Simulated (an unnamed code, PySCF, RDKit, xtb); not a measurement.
# Which structure has the formula BSiH2F2?

Only the formula BSiH2F2 is given (odd number of electrons). Aim: find the structure of lowest free energy at 298.15 K, then its properties.

Plan: many cheap relaxations first (GFN2-xTB), then density-functional screening, relaxation at B3LYP-D3(BJ)/6-311G**, vibrations and a final energy. The numbers are computed, not measured.

6 further runs of the same task are left out: 6 set aside as unsound or not needed.

### 1 Drawing up candidates

A program enumerates the bonding patterns with one Lewis structure each (two rings at most, one unusual centre or charged pair), with their diastereomers. O–O, O–halogen and N–halogen bonds and N–N–N chains are not drawn. That gives 5 candidates.

```tsv
label	SMILES	spin
c199	F[B][SiH2]F	doublet
c209	FB(F)[SiH2]	doublet
c522	[BH][SiH](F)F	doublet
c552	B[Si](F)F	doublet
c837	FB[SiH]F	doublet
```

Candidates are built by distance geometry, with a force field where one applies, in up to four conformers (letters a to d). 10 starts with atoms placed at random are added, to find patterns that the rules miss.

Q: Predict the outcome of this search (final energies at CCSD(T)/def2-SVP + MP2/def2-TZVPP - MP2/def2-SVP).

| quantity | value |
| --- | --- |
| lowest structure found | FB(F)[SiH2], doublet, Cs |
| next finalist | B[Si](F)F, doublet, 5.6 kcal/mol higher in G |
| share at equilibrium, among the finalists | 100.0 % |
| harmonic wavenumbers, lowest and highest (B3LYP-D3(BJ)/6-311G**) | 199 and 2270 cm⁻¹ |
| rotational constants, same geometry | 0.3232, 0.131, 0.09352 cm⁻¹ |
| dipole moment (PBE0/def2-TZVPD) | 1.43 D |
| HOMO energy (highest over α and β) (PBE0/def2-TZVPD) | -6.57 eV |
| LUMO energy (lowest over α and β) (PBE0/def2-TZVPD) | -3.14 eV |
| lowest excitation (TD-PBE0/def2-SVPD) | 4.28 eV (f = 0.017) |
| strongest of the states computed, same level | 4.66 eV (f = 0.124) |
| vertical ionisation energy (to the singlet cation) | 8.86 eV |
| vertical electron affinity | 1.33 eV |
| vertical quartet less doublet | +6.28 eV |

The search ends on `FB(F)[SiH2]`. Among the finalists first place is clear (5.6 kcal/mol); structures outside the list aren't covered. HF/STO-3G, r2SCAN-D4/def2-SVP, B3LYP-D3(BJ)/6-311G**, HF/def2-SVP and MP2/def2-SVP already put its bonding pattern lowest among the structures in one piece; GFN2-xTB favours the doublet B[Si](F)F. The stability test raises a flag; for an open shell a flag towards a general spinor solution can be the free rotation of the spin. Lowest found is not proven lowest: the search is finite, and each finalist counts with one conformer. Patterns outside the rules of the enumeration were met only by chance.

One program was a development build of the unnamed code.
